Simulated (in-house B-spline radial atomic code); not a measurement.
# Lr⁸⁹⁺: binding energies from hole states

How tightly is each shell of Lr⁸⁹⁺ bound, and how much do the other electrons relax when one leaves?

Program: in-house B-spline radial atomic code version 1. Level of theory: Dirac-Hartree-Fock, average of configuration, Fermi nucleus, basis-set limit. These are calculated values, not measurements, unless marked.

## 1. The atom as given

```
element       : lawrencium (Z = 103)
charge        : +89
electrons     : 14
configuration : [Ne] 3s2 3p2
Hamiltonian   : Dirac-Coulomb
nucleus       : Fermi, rms radius 5.947 fm
```

Outer shells as boxes (Hund's rule):

[Ne] 3s2 3p2
```
[Ne] core
3s [↑↓]
3p [↑ ][↑ ][  ]
```

The boxes draw the filling by Hund's rule, which heavy ions in jj coupling don't follow; these runs average over all states of the configuration.

Settings of the run:

```ini
Z = 103
electrons = 14.0
configuration = [Ne] 3s2 3p2
hamiltonian = dirac
method = hf
spin_polarised = False
nucleus = fermi
rms_radius = 5.946506266393366
mass_number = 266
atomic_mass = 266.119874
speed_of_light = 137.035999084
```

This reference run was done before. Its total energy is -26063.777668 hartree, and its levels are (the highest eight at most):

| orbital | occupation | energy (eV) | <r> (bohr) |
| --- | --- | --- | --- |
| 1s1/2 | 2 | -163575.6 | 0.01142 |
| 2s1/2 | 2 | -39267.5 | 0.04653 |
| 2p1/2 | 2 | -38391.5 | 0.03698 |
| 2p3/2 | 4 | -31398.8 | 0.04842 |
| 3s1/2 | 2 | -15704.5 | 0.1160 |
| 3p1/2 | 0.666667 | -15411.5 | 0.1073 |
| 3p3/2 | 1.33333 | -13499.3 | 0.1245 |

## 2. The 1s hole

Settings: those of step 1 with these lines changed.

```diff
@@ -1,4 +1,4 @@
 Z = 103
-electrons = 14.0
-configuration = [Ne] 3s2 3p2
+electrons = 13.0
+configuration = 1s1 2s2 2p6 3s2 3p2
 hamiltonian = dirac
```

From the run's result record (rounded, not every field):

```text
status: converged
scf [iteration, energy, orbital gradient]:
  - [1, -19992.9058296, 23.5]
  - [2, -20053.8647273, 0.892]
  - [3, -20053.9200434, 0.431]
  - [4, -20053.9329581, 0.208]
  - [5, -20053.9368837, 0.00715]
  - [6, -20053.9368883, 6.29e-06]
  - [7, -20053.9368883, 4.71e-08]
energy [hartree]: {"total": -20053.9368883, "kinetic": 28121.5051799, "nuclear": -49354.7511271, "coulomb": 1325.39971489, "exact_exchange": -146.090655956}
breit [hartree]: {"gaunt": 19.98709, "retardation": -2.276215, "frequency_dependence": -0.7438938}
qed [hartree]: {"self_energy": 34.89716, "uehling": -10.41855, "wichmann_kroll": 0.6188398}
recoil [hartree]: 0.03165151
total_with_corrections [hartree]: -20011.8408038
orbitals [hartree, bohr; first row names the columns]:
  - ["name", "occ", "eps", "<r>"]
  - ["1s1/2", 1.0, -6093.5183, 0.011403]
  - ["2s1/2", 2.0, -1469.3901, 0.046126]
  - ["2p1/2", 2.0, -1444.5907, 0.036473]
  - ["2p3/2", 4.0, -1178.1524, 0.047934]
  - ["3s1/2", 2.0, -588.93907, 0.11488]
  - ["3p1/2", 0.66667, -579.93691, 0.10594]
  - ["3p3/2", 1.3333, -507.02666, 0.12315]
sum_r [bohr^k]: {"-1": 479.4109, "1": 0.8329285, "2": 0.08277278}
energy_minus_base [hartree]: 6009.84078
energy_minus_base_with_corrections [hartree]: 5969.86285
```

Wall time 0.35 s (1 thread, shared host).

energy_minus_base is the energy less that of the reference run.

## 3. The 2s hole

Settings: those of step 2 with these lines changed.

```diff
@@ -2,3 +2,3 @@
 electrons = 13.0
-configuration = 1s1 2s2 2p6 3s2 3p2
+configuration = 1s2 2s1 2p6 3s2 3p2
 hamiltonian = dirac
```

Main fields:

```text
status: converged
scf [iteration, energy, orbital gradient]:
  - [1, -24574.2269197, 21.4]
  - [2, -24620.9259444, 0.672]
  - [3, -24620.9627798, 0.325]
  - [4, -24620.9714152, 0.157]
  - [5, -24620.9740552, 0.00507]
  - [6, -24620.9740579, 5.02e-06]
  - [7, -24620.9740579, 4.65e-08]
energy [hartree]: {"total": -24620.9740579, "kinetic": 34667.4092123, "nuclear": -60597.048627, "coulomb": 1512.82586219, "exact_exchange": -204.160505454}
breit [hartree]: {"gaunt": 44.70233, "retardation": -3.818449, "frequency_dependence": -1.48236}
qed [hartree]: {"self_energy": 51.49477, "uehling": -15.7218, "wichmann_kroll": 0.9402667}
recoil [hartree]: 0.03349173
total_with_corrections [hartree]: -24544.8258136
orbitals [hartree, bohr; first row names the columns]:
  - ["name", "occ", "eps", "<r>"]
  - ["1s1/2", 2.0, -6037.5046, 0.011422]
  - ["2s1/2", 1.0, -1462.2294, 0.046477]
  - ["2p1/2", 2.0, -1430.2089, 0.036818]
  - ["2p3/2", 4.0, -1170.6752, 0.048204]
  - ["3s1/2", 2.0, -586.6502, 0.11523]
  - ["3p1/2", 0.66667, -577.03036, 0.1065]
  - ["3p3/2", 1.3333, -505.47308, 0.12353]
sum_r [bohr^k]: {"-1": 588.6769, "1": 0.8019467, "2": 0.08103536}
energy_minus_base [hartree]: 1442.80361
energy_minus_base_with_corrections [hartree]: 1436.87784
```

Run time: 0.35 s. Hardware: 1 thread, shared host.

## 4. The 2p1/2 hole

In configurations, a minus sign after the shell means j = l − 1/2 and a plus sign j = l + 1/2; the count of electrons follows.

Settings: those of step 3 with these lines changed.

```diff
@@ -2,3 +2,3 @@
 electrons = 13.0
-configuration = 1s2 2s1 2p6 3s2 3p2
+configuration = 1s2 2s2 2p-1 2p+4 3s2 3p2
 hamiltonian = dirac
```

Main fields:

```text
status: converged
scf [iteration, energy, orbital gradient]:
  - [1, -24608.8427853, 17.3]
  - [2, -24653.2787657, 0.486]
  - [3, -24653.3054985, 0.236]
  - [4, -24653.3118138, 0.115]
  - [5, -24653.3137656, 0.00312]
  - [6, -24653.3137671, 1.04e-05]
  - [7, -24653.3137671, 3.59e-08]
energy [hartree]: {"total": -24653.3137671, "kinetic": 34715.888992, "nuclear": -60644.0158271, "coulomb": 1480.65168353, "exact_exchange": -205.838615567}
breit [hartree]: {"gaunt": 42.34291, "retardation": -3.682077, "frequency_dependence": -1.493441}
qed [hartree]: {"self_energy": 54.59601, "uehling": -16.65855, "wichmann_kroll": 0.9881495}
recoil [hartree]: 0.03724598
total_with_corrections [hartree]: -24577.1835289
orbitals [hartree, bohr; first row names the columns]:
  - ["name", "occ", "eps", "<r>"]
  - ["1s1/2", 2.0, -6044.8086, 0.011412]
  - ["2s1/2", 2.0, -1462.4045, 0.046339]
  - ["2p1/2", 1.0, -1435.1921, 0.036617]
  - ["2p3/2", 4.0, -1173.6832, 0.048123]
  - ["3s1/2", 2.0, -587.41664, 0.11518]
  - ["3p1/2", 0.66667, -577.05203, 0.10666]
  - ["3p3/2", 1.3333, -505.96107, 0.12342]
sum_r [bohr^k]: {"-1": 589.1582, "1": 0.8106329, "2": 0.08174114}
energy_minus_base [hartree]: 1410.4639
energy_minus_base_with_corrections [hartree]: 1404.52012
```

Wall time 0.37 s (1 thread, shared host).

Radial density 4πr²n(r) and radial functions P(r) = rR(r):

| r (bohr) | 4πr²n | 2p3/2 | 3p3/2 |
| --- | --- | --- | --- |
| 0.000849 | 35.19 | 0.0242 | 0.0147 |
| 0.00118 | 51.18 | 0.0437 | 0.0267 |
| 0.00164 | 72.20 | 0.0787 | 0.0479 |
| 0.00227 | 97.51 | 0.1392 | 0.0846 |
| 0.00315 | 125.2 | 0.2443 | 0.1482 |
| 0.00438 | 149.6 | 0.4229 | 0.2556 |
| 0.00608 | 162.3 | 0.7129 | 0.4284 |
| 0.00844 | 156.3 | 1.1628 | 0.6918 |
| 0.0117 | 135.0 | 1.8093 | 1.0576 |
| 0.0163 | 118.3 | 2.6594 | 1.5029 |
| 0.0226 | 129.1 | 3.5639 | 1.8830 |
| 0.0313 | 154.3 | 4.2391 | 1.9251 |
| 0.0435 | 141.9 | 4.2815 | 1.2482 |
| 0.0604 | 85.14 | 3.4414 | -0.3132 |
| 0.0838 | 52.14 | 2.0223 | -2.2006 |
| 0.116 | 44.82 | 0.7781 | -3.1379 |
| 0.161 | 19.62 | 0.1642 | -2.3987 |
| 0.224 | 2.438 | 0.0151 | -0.9505 |
| 0.311 | 0.05958 | 0.0005 | -0.1666 |
| 0.432 | 0.0001646 | 0.0000 | -0.0097 |

On the record's full grid the radial density has clear maxima near r = 0.0061, 0.037 bohr.

X-ray form factor of the spherical density:

| sinθ/λ (1/Å) | f (electrons) |
| --- | --- |
| 0 | 13.000 |
| 0.1 | 12.994 |
| 0.2 | 12.976 |
| 0.3 | 12.946 |
| 0.4 | 12.904 |
| 0.6 | 12.787 |
| 0.8 | 12.625 |
| 1 | 12.423 |
| 1.4 | 11.914 |
| 1.8 | 11.298 |
| 2.5 | 10.082 |
| 4 | 7.633 |
| 6 | 5.561 |

## 5. The 2p3/2 hole

Settings: those of step 4 with these lines changed.

```diff
@@ -2,3 +2,3 @@
 electrons = 13.0
-configuration = 1s2 2s2 2p-1 2p+4 3s2 3p2
+configuration = 1s2 2s2 2p-2 2p+3 3s2 3p2
 hamiltonian = dirac
```

Main fields:

```text
status: converged
scf [iteration, energy, orbital gradient]:
  - [1, -24865.4831843, 21.2]
  - [2, -24910.082844, 0.52]
  - [3, -24910.1133213, 0.252]
  - [4, -24910.1204932, 0.122]
  - [5, -24910.1226973, 0.00378]
  - [6, -24910.1226993, 2.78e-06]
  - [7, -24910.1226993, 2.82e-08]
energy [hartree]: {"total": -24910.1226993, "kinetic": 35784.2092316, "nuclear": -62005.4402099, "coulomb": 1523.16401282, "exact_exchange": -212.055733777}
breit [hartree]: {"gaunt": 44.95274, "retardation": -3.651489, "frequency_dependence": -1.071216}
qed [hartree]: {"self_energy": 54.81796, "uehling": -16.90224, "wichmann_kroll": 1.005587}
recoil [hartree]: 0.03551822
total_with_corrections [hartree]: -24830.9358333
orbitals [hartree, bohr; first row names the columns]:
  - ["name", "occ", "eps", "<r>"]
  - ["1s1/2", 2.0, -6035.4492, 0.011419]
  - ["2s1/2", 2.0, -1459.8373, 0.046393]
  - ["2p1/2", 2.0, -1430.6387, 0.036838]
  - ["2p3/2", 3.0, -1171.7063, 0.048176]
  - ["3s1/2", 2.0, -586.87511, 0.11528]
  - ["3p1/2", 0.66667, -576.94131, 0.10651]
  - ["3p3/2", 1.3333, -505.25062, 0.12363]
sum_r [bohr^k]: {"-1": 602.38, "1": 0.8002451, "2": 0.08084388}
energy_minus_base [hartree]: 1153.65497
energy_minus_base_with_corrections [hartree]: 1150.76782
```

Wall time 0.35 s (1 thread, shared host).

## 6. The 3s hole

Settings: those of step 5 with these lines changed.

```diff
@@ -2,3 +2,3 @@
 electrons = 13.0
-configuration = 1s2 2s2 2p-2 2p+3 3s2 3p2
+configuration = 1s2 2s2 2p6 3s1 3p2
 hamiltonian = dirac
```

Main fields:

```text
status: converged
scf [iteration, energy, orbital gradient]:
  - [1, -25441.0575094, 20.7]
  - [2, -25486.6109263, 0.59]
  - [3, -25486.6574804, 0.284]
  - [4, -25486.6682867, 0.136]
  - [5, -25486.6715467, 0.00523]
  - [6, -25486.6715511, 3.34e-06]
  - [7, -25486.6715511, 1.41e-08]
energy [hartree]: {"total": -25486.6715511, "kinetic": 36142.6005722, "nuclear": -63030.5681252, "coulomb": 1628.36953141, "exact_exchange": -227.073529577}
breit [hartree]: {"gaunt": 47.32914, "retardation": -4.020348, "frequency_dependence": -1.446965}
qed [hartree]: {"self_energy": 54.21007, "uehling": -16.5642, "wichmann_kroll": 0.9874291}
recoil [hartree]: 0.03515095
total_with_corrections [hartree]: -25406.1412709
orbitals [hartree, bohr; first row names the columns]:
  - ["name", "occ", "eps", "<r>"]
  - ["1s1/2", 2.0, -6023.0379, 0.011422]
  - ["2s1/2", 2.0, -1452.5432, 0.046528]
  - ["2p1/2", 2.0, -1421.1153, 0.036949]
  - ["2p3/2", 4.0, -1163.6033, 0.048366]
  - ["3s1/2", 1.0, -584.86019, 0.11563]
  - ["3p1/2", 0.66667, -573.58024, 0.10698]
  - ["3p3/2", 1.3333, -502.7417, 0.12409]
sum_r [bohr^k]: {"-1": 612.324, "1": 0.7356602, "2": 0.06882117}
energy_minus_base [hartree]: 577.106117
energy_minus_base_with_corrections [hartree]: 575.562382
```

Wall time 0.35 s (1 thread, shared host).

## 7. The 3p hole

Settings: those of step 6 with these lines changed.

```diff
@@ -2,3 +2,3 @@
 electrons = 13.0
-configuration = 1s2 2s2 2p6 3s1 3p2
+configuration = 1s2 2s2 2p6 3s2 3p1
 hamiltonian = dirac
```

Main fields:

```text
status: converged
scf [iteration, energy, orbital gradient]:
  - [1, -25498.6421686, 20.4]
  - [2, -25544.2319053, 0.59]
  - [3, -25544.2740988, 0.284]
  - [4, -25544.2839359, 0.137]
  - [5, -25544.2869212, 0.00491]
  - [6, -25544.2869248, 3.56e-06]
  - [7, -25544.2869248, 2.06e-08]
energy [hartree]: {"total": -25544.2869248, "kinetic": 36354.1040717, "nuclear": -63300.3417176, "coulomb": 1635.82265069, "exact_exchange": -233.871929588}
breit [hartree]: {"gaunt": 47.201, "retardation": -3.969915, "frequency_dependence": -1.377753}
qed [hartree]: {"self_energy": 55.04064, "uehling": -16.85838, "wichmann_kroll": 1.003075}
recoil [hartree]: 0.03597805
total_with_corrections [hartree]: -25463.2122818
orbitals [hartree, bohr; first row names the columns]:
  - ["name", "occ", "eps", "<r>"]
  - ["1s1/2", 2.0, -6023.0394, 0.011421]
  - ["2s1/2", 2.0, -1452.8325, 0.046492]
  - ["2p1/2", 2.0, -1420.9579, 0.036951]
  - ["2p3/2", 4.0, -1163.4872, 0.048367]
  - ["3s1/2", 2.0, -583.96951, 0.11569]
  - ["3p1/2", 0.33333, -573.93037, 0.10699]
  - ["3p3/2", 0.66667, -503.21771, 0.12405]
sum_r [bohr^k]: {"-1": 614.9508, "1": 0.7329304, "2": 0.0678435}
energy_minus_base [hartree]: 519.490743
energy_minus_base_with_corrections [hartree]: 518.491371
```

It took 0.33 s on 1 thread, shared host.

## 8. What the holes cost

| hole | ΔSCF (eV) | with Breit, QED, recoil (eV) | −ε of the parent (eV) | −ε less ΔSCF (eV) |
| --- | --- | --- | --- | --- |
| 1s | 163536.1 | 162448.2 | 163575.6 | 39.51 |
| 2s | 39260.7 | 39099.4 | 39267.5 | 6.79 |
| 2p1/2 | 38380.7 | 38218.9 | 38391.5 | 10.82 |
| 2p3/2 | 31392.6 | 31314.0 | 31398.8 | 6.21 |
| 3s | 15703.9 | 15661.9 | 15704.5 | 0.66 |
| 3p | 14136.1 | 14108.9 | - | - |

**Reading.** Koopmans' values overshoot, as they freeze the orbitals; relaxation lowers the cost by 39.5 eV for 1s and 0.66 eV for 3s. The spin-orbit splitting of the 2p hole is 6904.95 eV with those corrections. Two partly filled shells share a symmetry and can mix in the average, which may lower the energy, in these hole states: 2p1/2; 2p3/2. A dash stands where an open shell is averaged over j, so that no single parent level belongs to the hole. Values are for the free ion, measured from the vacuum level.
